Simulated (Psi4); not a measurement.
**UMP2/cc-pVDZ run of C2F5 (pentafluoroethyl)**

Aim: the vertical doublet–quartet gap of C2F5 (pentafluoroethyl) at UMP2/cc-pVDZ, from 2 runs. 

The calculation is run with Psi4 1.11.

1 further run of the same task is left out (set aside as unsound or not needed).

### 1 The molecule

The species is C2F5 (7 atoms), meant as a doublet with charge 0. SMILES: `F[C](F)C(F)(F)F`. The coordinates come from a PBE0-D4/def2-TZVP relaxation.

Bond lengths: F1–C2 1.312 Å, C2–F3 1.312 Å, C2–C4 1.514 Å, C4–F5 1.327 Å, C4–F6 1.327 Å, C4–F7 1.338 Å. Angles: F1–C2–F3 112.2°, F1–C2–C4 114.4°, F3–C2–C4 114.4°, C2–C4–F5 109.8°, C2–C4–F6 109.7°, C2–C4–F7 111.6°, F5–C4–F6 109.4°, F5–C4–F7 108.1°, F6–C4–F7 108.1°.

### 2 The energy at UMP2/cc-pVDZ

calc.inp

```
memory 2200 mb

molecule {
  0 2
  F
  C 1 R2
  F 2 R3 1 A3
  C 2 R4 3 A4 1 D4
  F 4 R5 2 A5 3 D5
  F 4 R6 5 A6 2 D6
  F 4 R7 5 A7 6 D7

  R2 = 1.312226
  R3 = 1.312222
  A3 = 112.19077
  R4 = 1.514308
  A4 = 114.38599
  D4 = 132.43862
  R5 = 1.326761
  A5 = 109.75704
  D5 = 174.43932
  R6 = 1.326779
  A6 = 109.3566
  D6 = 120.43374
  R7 = 1.337522
  A7 = 108.14647
  D7 = 117.54788
  units angstrom
  symmetry c1
  no_reorient
  no_com
}

set reference uhf
set puream true
set e_convergence 1e-09
set d_convergence 1e-08
set scf_type pk
set num_frozen_docc 7
set mp2_type conv
set maxiter 100

result, w = energy('mp2/cc-pVDZ', return_wfn=True)
```

Run with:

```bash
psi4 -i calc.inp -o calc.out -n 1
```

calc.out:

```text
Psi4 1.11 release

   => Loading Basis Set <=

    Name: CC-PVDZ
    Role: ORBITAL
    Keyword: BASIS

         ---------------------------------------------------------
                                   SCF
                              UHF Reference
                        1 Threads,   2098 MiB Core
         ---------------------------------------------------------

  ==> Geometry <==

    Molecular point group: c1
    Full point group: C1

    Geometry (in Angstrom), charge = 0, multiplicity = 2:

       Center              X                  Y                   Z               Mass
    ------------   -----------------  -----------------  -----------------  -----------------
         F            0.739148473153    -0.481988152607    -1.636420966904    18.998403162730
         C            0.739148473153    -0.481988152607    -0.324194966904    12.000000000000
         F            0.739148473153    -1.697015759504     0.171420298965    18.998403162730
         C           -0.278708295074     0.448445840947     0.301415856114    12.000000000000
         F           -0.119831342041     1.675027907354    -0.178739638790    18.998403162730
         F           -0.118480485939     0.467542112703     1.618345959204    18.998403162730
         F           -1.530813883756     0.057620290537     0.039782363568    18.998403162730

  Running in c1 symmetry.

  Rotational constants: A =      0.12591  B =      0.08037  C =      0.06610 [cm^-1]
  Rotational constants: A =   3774.72719  B =   2409.58152  C =   1981.50854 [MHz]
  Nuclear repulsion =  346.112020387941186

  Charge       = 0
  Multiplicity = 2
  Electrons    = 57
  Nalpha       = 29
  Nbeta        = 28

  ==> Algorithm <==

  SCF Algorithm Type is PK.
  DIIS enabled.
  MOM disabled.
  Fractional occupation disabled.
  Guess Type is SAD.
  Energy threshold   = 1.00e-09
  Density threshold  = 1.00e-08
  Integral threshold = 1.00e-12

  ==> Primary Basis <==

  Basis Set: CC-PVDZ
    Blend: CC-PVDZ
    Number of shells: 42
    Number of basis functions: 98
    Number of Cartesian functions: 105
    Spherical Harmonics?: true
    Max angular momentum: 2

  ==> Integral Setup <==

  Using in-core PK algorithm.
   Calculation information:
      Number of atoms:                   7
      Number of AO shells:              42
      Number of primitives:            154
      Number of atomic orbitals:       105
      Number of basis functions:        98

      Integral cutoff                 1.00e-12
      Number of threads:                 1

  Performing in-core PK
  Using 23537052 doubles for integral storage.
  We computed 359363 shell quartets total.
  Whereas there are 408156 unique shell quartets.

  ==> DiskJK: Disk-Based J/K Matrices <==

    J tasked:                  Yes
    K tasked:                  Yes
    wK tasked:                  No
    Memory [MiB]:             1573
    Schwarz Cutoff:          1E-12

  Minimum eigenvalue in the overlap matrix is 4.2771841847E-03.
  Reciprocal condition number of the overlap matrix is 1.0779360152E-03.
    Using symmetric orthogonalization.

  ==> Pre-Iterations <==

  SCF Guess: Superposition of Atomic Densities via on-the-fly atomic UHF (no occupation information).

   -------------------------
    Irrep   Nso     Nmo
   -------------------------
     A         98      98
   -------------------------
    Total      98      98
   -------------------------

  ==> Iterations <==

                        Total Energy        Delta E     RMS |[F,P]|

   @UHF iter SAD:  -572.18695153818351   -5.72187e+02   0.00000e+00
   @UHF iter   1:  -572.75528593487934   -5.68334e-01   6.07770e-03 DIIS/ADIIS
   @UHF iter   2:  -572.86109880168897   -1.05813e-01   3.59151e-03 DIIS/ADIIS
   @UHF iter   3:  -572.90266773384064   -4.15689e-02   5.90111e-04 DIIS/ADIIS
   @UHF iter   4:  -572.90540368165534   -2.73595e-03   1.81921e-04 DIIS/ADIIS
   @UHF iter   5:  -572.90583114951585   -4.27468e-04   7.28558e-05 DIIS
   @UHF iter   6:  -572.90591169397089   -8.05445e-05   3.18863e-05 DIIS
   @UHF iter   7:  -572.90592481198723   -1.31180e-05   1.42706e-05 DIIS
   @UHF iter   8:  -572.90592770541662   -2.89343e-06   4.19337e-06 DIIS
   @UHF iter   9:  -572.90592792434131   -2.18925e-07   1.68535e-06 DIIS
   @UHF iter  10:  -572.90592796227236   -3.79310e-08   7.35228e-07 DIIS
   @UHF iter  11:  -572.90592796967508   -7.40272e-09   2.81245e-07 DIIS
   @UHF iter  12:  -572.90592797054057   -8.65498e-10   1.01013e-07 DIIS
   @UHF iter  13:  -572.90592797065176   -1.11186e-10   3.91267e-08 DIIS
   @UHF iter  14:  -572.90592797066938   -1.76215e-11   1.67214e-08 DIIS
   @UHF iter  15:  -572.90592797067256   -3.18323e-12   7.62038e-09 DIIS
  Energy and wave function converged.

  ==> Post-Iterations <==

   @Spin Contamination Metric:   6.252753241E-03
   @S^2 Expected:                7.500000000E-01
   @S^2 Observed:                7.562527532E-01
   @S   Expected:                5.000000000E-01
   @S   Observed:                5.000000000E-01

    Orbital Energies [Eh]
    ---------------------

    Alpha Occupied:

       1A    -26.376468     2A    -26.376451     3A    -26.372065
       4A    -26.372038     5A    -26.367708     6A    -11.544704
       7A    -11.462709     8A     -1.772178     9A     -1.739202
      10A     -1.680309    11A     -1.668893    12A     -1.667649
      13A     -1.094022    14A     -0.958763    15A     -0.882410
      16A     -0.864124    17A     -0.863877    18A     -0.819534
      19A     -0.814919    20A     -0.751927    21A     -0.734472
      22A     -0.733298    23A     -0.732679    24A     -0.694986
      25A     -0.686147    26A     -0.680444    27A     -0.670934
      28A     -0.623780    29A     -0.462457

    Alpha Virtual:

      30A      0.272557    31A      0.286659    32A      0.391570
      33A      0.429405    34A      0.453166    35A      0.479520
      36A      0.568794    37A      0.608067    38A      0.646774
      39A      0.650978    40A      0.704402    41A      0.728869
      42A      0.772950    43A      1.078700    44A      1.167422
      45A      1.190061    46A      1.263245    47A      1.266077
      48A      1.331802    49A      1.334591    50A      1.387923
      51A      1.473854    52A      1.481623    53A      1.511493
      54A      1.511888    55A      1.547893    56A      1.576754
      57A      1.605983    58A      1.612766    59A      1.633235
      60A      1.643137    61A      1.690611    62A      1.701259
      63A      1.841513    64A      1.982367    65A      2.042917
      66A      2.088927    67A      2.117982    68A      2.183456
      69A      2.565620    70A      2.647550    71A      2.703868
      72A      2.767098    73A      2.947353    74A      3.872843
      75A      3.899324    76A      3.902012    77A      3.908496
      78A      3.908728    79A      3.912557    80A      3.915067
      81A      3.920364    82A      3.922775    83A      3.934242
      84A      3.964162    85A      3.972998    86A      4.037513
      87A      4.040293    88A      4.133631    89A      4.228592
      90A      4.260997    91A      4.347127    92A      4.413057
      93A      4.439674    94A      4.481632    95A      4.489842
      96A      4.525412    97A      4.562233    98A      4.593667

    Beta Occupied:

       1A    -26.372327     2A    -26.372300     3A    -26.371523
       4A    -26.371500     5A    -26.365642     6A    -11.544444
       7A    -11.433389     8A     -1.769282     9A     -1.723817
      10A     -1.675244    11A     -1.663532    12A     -1.661809
      13A     -1.062308    14A     -0.940612    15A     -0.872521
      16A     -0.861976    17A     -0.851396    18A     -0.810486
      19A     -0.754660    20A     -0.746324    21A     -0.734839
      22A     -0.723730    23A     -0.698624    24A     -0.685678
      25A     -0.684354    26A     -0.678137    27A     -0.669553
      28A     -0.603630

    Beta Virtual:

      29A      0.093895    30A      0.286965    31A      0.321897
      32A      0.396233    33A      0.455004    34A      0.472844
      35A      0.502426    36A      0.604288    37A      0.653050
      38A      0.659565    39A      0.679185    40A      0.731665
      41A      0.741071    42A      0.786867    43A      1.095476
      44A      1.198018    45A      1.201269    46A      1.274010
      47A      1.278681    48A      1.339441    49A      1.363065
      50A      1.394352    51A      1.477570    52A      1.485125
      53A      1.519416    54A      1.526632    55A      1.569660
      56A      1.578145    57A      1.606748    58A      1.622666
      59A      1.645039    60A      1.645241    61A      1.709161
      62A      1.710764    63A      1.878201    64A      1.999563
      65A      2.054995    66A      2.095947    67A      2.124783
      68A      2.193106    69A      2.570292    70A      2.649336
      71A      2.704721    72A      2.771179    73A      2.948959
      74A      3.873824    75A      3.904051    76A      3.907658
      77A      3.909486    78A      3.910240    79A      3.915751
      80A      3.915777    81A      3.927045    82A      3.931282
      83A      3.943079    84A      3.967925    85A      3.977341
      86A      4.040890    87A      4.042141    88A      4.146327
      89A      4.239507    90A      4.261938    91A      4.350360
      92A      4.416809    93A      4.441636    94A      4.484468
      95A      4.493881    96A      4.526474    97A      4.566566
      98A      4.597819

    Final Occupation by Irrep:
              A
    DOCC [    28 ]
    SOCC [     1 ]
    NA   [    29 ]
    NB   [    28 ]

  @UHF Final Energy:  -572.90592797067256

   => Energetics <=

    Nuclear Repulsion Energy =            346.1120203879411861
    One-Electron Energy =               -1485.8631131173819995
    Two-Electron Energy =                 566.8451647587683055
    Total Energy =                       -572.9059279706725647

  UHF NO Occupations:
  HONO-2 :   27  A 1.9994473
  HONO-1 :   28  A 1.9983012
  HONO-0 :   29  A 1.0000000
  LUNO+0 :   30  A 0.0016988
  LUNO+1 :   31  A 0.0005527
  LUNO+2 :   32  A 0.0004187
  LUNO+3 :   33  A 0.0002407

Computation Completed

Properties will be evaluated at   0.000000,   0.000000,   0.000000 [a0]

Properties computed using the SCF density matrix

 Multipole Moments:

 ------------------------------------------------------------------------------------
     Multipole            Electronic (a.u.)      Nuclear  (a.u.)        Total (a.u.)
 ------------------------------------------------------------------------------------

 L = 1.  Multiply by 2.5417464519 to convert [e a0] to [Debye]
 Dipole X            :         -0.0101601            0.2743546            0.2641945
 Dipole Y            :          0.0325621           -0.0199863            0.0125759
 Dipole Z            :          0.0217056           -0.0135730            0.0081326
 Magnitude           :                                                    0.2646186

 ------------------------------------------------------------------------------------

	total time  =          5 seconds =       0.08 minutes
 MINTS: Wrapper to libmints.

   Calculation information:
      Number of threads:                 1
      Number of atoms:                   7
      Number of AO shells:              42
      Number of SO shells:              42
      Number of primitives:            154
      Number of atomic orbitals:       105
      Number of basis functions:        98

      Number of irreps:                  1
      Integral cutoff                 1.00e-12
      Number of functions per irrep: [  98 ]

 OEINTS: Overlap, kinetic, potential, dipole, and quadrupole integrals
         stored in file 35.

      Computing two-electron integrals...done
      Computed 9834587 non-zero two-electron integrals.
        Stored in file 33.

  Module OCC Options:
  ----------------------------------------------------------------------------
  ACTIVE                        => (empty)
  BASIS_RELATIVISTIC            => (empty)
  BENCH                         => (empty)
  CACHELEVEL                    => (empty)
  CCL_ENERGY                    => (empty)
  CC_MAXITER                    => (empty)
  CC_TYPE                       => (empty)
  CEPA_OS_SCALE                 => (empty)
  CEPA_SOS_SCALE                => (empty)
  CEPA_SS_SCALE                 => (empty)
  CEPA_TYPE                     => (empty)
  CI_TYPE                       => (empty)
  CUBEPROP_BASIS_FUNCTIONS      => (empty)
  CUBEPROP_FILEPATH             => (empty)
  CUBEPROP_ISOCONTOUR_THRESHOLD => (empty)
  CUBEPROP_ORBITALS             => (empty)
  CUBEPROP_TASKS                => (empty)
  CUBIC_BASIS_TOLERANCE         => (empty)
  CUBIC_BLOCK_MAX_POINTS        => (empty)
  CUBIC_GRID_OVERAGE            => (empty)
  CUBIC_GRID_SPACING            => (empty)
  CUTOFF                        => (empty)
  DDX                           => (empty)
  DEBUG                         => (empty)
  DERTYPE                       => (empty)
  DF_BASIS_CC                   => (empty)
  DIE_IF_NOT_CONVERGED          => (empty)
  DIIS_MAX_VECS                 => (empty)
  DIIS_MIN_VECS                 => (empty)
  DKH_ORDER                     => (empty)
  DOCC                          => (empty)
  DO_DIIS                       => (empty)
  DO_LEVEL_SHIFT                => (empty)
  DO_SCS                        => (empty)
  DO_SOS                        => (empty)
  E3_SCALE                      => (empty)
  EA_POLES                      => (empty)
  EKT_EA                        => (empty)
  EKT_IP                        => (empty)
  EP_EA_POLES                   => (empty)
  EP_IP_POLES                   => (empty)
  EP_MAXITER                    => (empty)
  EXTERNAL_POTENTIAL_SYMMETRY   => (empty)
  E_CONVERGENCE                 => 1e-09           !
  FREEZE_CORE                   => (empty)
  FREEZE_CORE_POLICY            => (empty)
  FROZEN_DOCC                   => (empty)
  FROZEN_UOCC                   => (empty)
  INTEGRAL_PACKAGE              => (empty)
  IP_POLES                      => (empty)
  LEVEL_SHIFT                   => (empty)
  LITERAL_CFOUR                 => (empty)
  LS_THC_BASIS_TOLERANCE        => (empty)
  LS_THC_DF                     => (empty)
  LS_THC_PRUNING_SCHEME         => (empty)
  LS_THC_RADIAL_POINTS          => (empty)
  LS_THC_SPHERICAL_POINTS       => (empty)
  LS_THC_S_EPSILON              => (empty)
  LS_THC_WEIGHTS_TOLERANCE      => (empty)
  MAT_NUM_COLUMN_PRINT          => (empty)
  MAX_MOGRAD_CONVERGENCE        => (empty)
  MAX_RADIAL_MOMENT             => (empty)
  MBIS_D_CONVERGENCE            => (empty)
  MBIS_MAXITER                  => (empty)
  MBIS_PRUNING_SCHEME           => (empty)
  MBIS_RADIAL_POINTS            => (empty)
  MBIS_SPHERICAL_POINTS         => (empty)
  MOGRAD_DAMPING                => (empty)
  MOLDEN_WITH_VIRTUAL           => (empty)
  MO_MAXITER                    => (empty)
  MO_READ                       => (empty)
  MO_STEP_MAX                   => (empty)
  MO_WRITE                      => (empty)
  MP2_OS_SCALE                  => (empty)
  MP2_SOS_SCALE                 => (empty)
  MP2_SOS_SCALE2                => (empty)
  MP2_SS_SCALE                  => (empty)
  MP2_TYPE                      => CONV            !
  MP_TYPE                       => (empty)
  NAT_ORBS                      => (empty)
  NUM_FROZEN_DOCC               => 7               !
  NUM_FROZEN_UOCC               => (empty)
  NUM_GPUS                      => (empty)
  OCC_ORBS_PRINT                => (empty)
  OEPROP                        => (empty)
  OPT_METHOD                    => (empty)
  ORBITAL_OPTIMIZER_PACKAGE     => (empty)
  ORB_OPT                       => FALSE           !
  ORB_RESP_SOLVER               => (empty)
  ORTH_TYPE                     => (empty)
  OS_SCALE                      => (empty)
  PARENT_SYMMETRY               => (empty)
  PCG_BETA_TYPE                 => (empty)
  PCG_CONVERGENCE               => (empty)
  PCG_MAXITER                   => (empty)
  PCM                           => (empty)
  PE                            => (empty)
  PRINT                         => (empty)
  PRINT_NOONS                   => (empty)
  PROPERTIES                    => (empty)
  PROPERTIES_ORIGIN             => (empty)
  PUREAM                        => TRUE            !
  QC_MODULE                     => (empty)
  RAS1                          => (empty)
  RAS2                          => (empty)
  RAS3                          => (empty)
  RAS4                          => (empty)
  RELATIVISTIC                  => (empty)
  RELAXED                       => (empty)
  REMP_A                        => (empty)
  RESTRICTED_DOCC               => (empty)
  RESTRICTED_UOCC               => (empty)
  RMS_MOGRAD_CONVERGENCE        => (empty)
  R_CONVERGENCE                 => (empty)
  SCF_TYPE                      => PK              !
  SCREENING                     => (empty)
  SCS_TYPE                      => (empty)
  SOCC                          => (empty)
  SOS_TYPE                      => (empty)
  SPIN_SCALE_TYPE               => NONE            !
  SS_SCALE                      => (empty)
  SYMMETRIZE                    => (empty)
  TPDM_ABCD_TYPE                => (empty)
  WFN                           => (empty)
  WFN_TYPE                      => OMP2            !
  WRITER_FILE_LABEL             => (empty)
  ZORA_BASIS_TOLERANCE          => (empty)
  ZORA_NR_DEBUG                 => (empty)
  ZORA_PRUNING_SCHEME           => (empty)
  ZORA_RADIAL_POINTS            => (empty)
  ZORA_SPHERICAL_POINTS         => (empty)

 ==============================================================================
 ==============================================================================
 ==============================================================================

                             MP2

 ==============================================================================
 ==============================================================================
 ==============================================================================

	MO spaces per irreps...

	IRREP   FC   AOCC  BOCC  AVIR    BVIR  FV
	==========================================
	   A     7    22    21    69     70     0
	==========================================

	Computing MP2 energy using SCF MOs (Canonical MP2)...
	==============================================================================
	Nuclear Repulsion Energy (a.u.)    :   346.11202038794119
	SCF Energy (a.u.)                  :  -572.90592797067256
	REF Energy (a.u.)                  :  -572.90592797067256
	Alpha-Alpha Contribution (a.u.)    :    -0.16272765789792
	Alpha-Beta Contribution (a.u.)     :    -0.83396816613935
	Beta-Beta Contribution (a.u.)      :    -0.15897403987425
	Scaled_SS Correlation Energy (a.u.):    -0.10723389925739
	Scaled_OS Correlation Energy (a.u.):    -1.00076179936722
	SCS-MP2 Total Energy (a.u.)        :  -574.01392366929713
	SOS-MP2 Total Energy (a.u.)        :  -573.90668977003975
	SCSN-MP2 Total Energy (a.u.)       :  -573.47212295875158
	SCS-MP2-VDW Total Energy (a.u.)    :  -574.13425807221699
	SOS-PI-MP2 Total Energy (a.u.)     :  -574.07348340326769
	MP2 Correlation Energy (a.u.)      :    -1.15566986391152
	MP2 Total Energy (a.u.)            :  -574.06159783458406
	==============================================================================

	total time  =          3 seconds =       0.05 minutes

    Psi4 run time: 0:00:11.59
```

It took 13 s on 1 thread of Intel Xeon 6975P-C (Granite Rapids), shared host; peak memory 0.59 GiB.

(Part 1 of 2 ends here.)
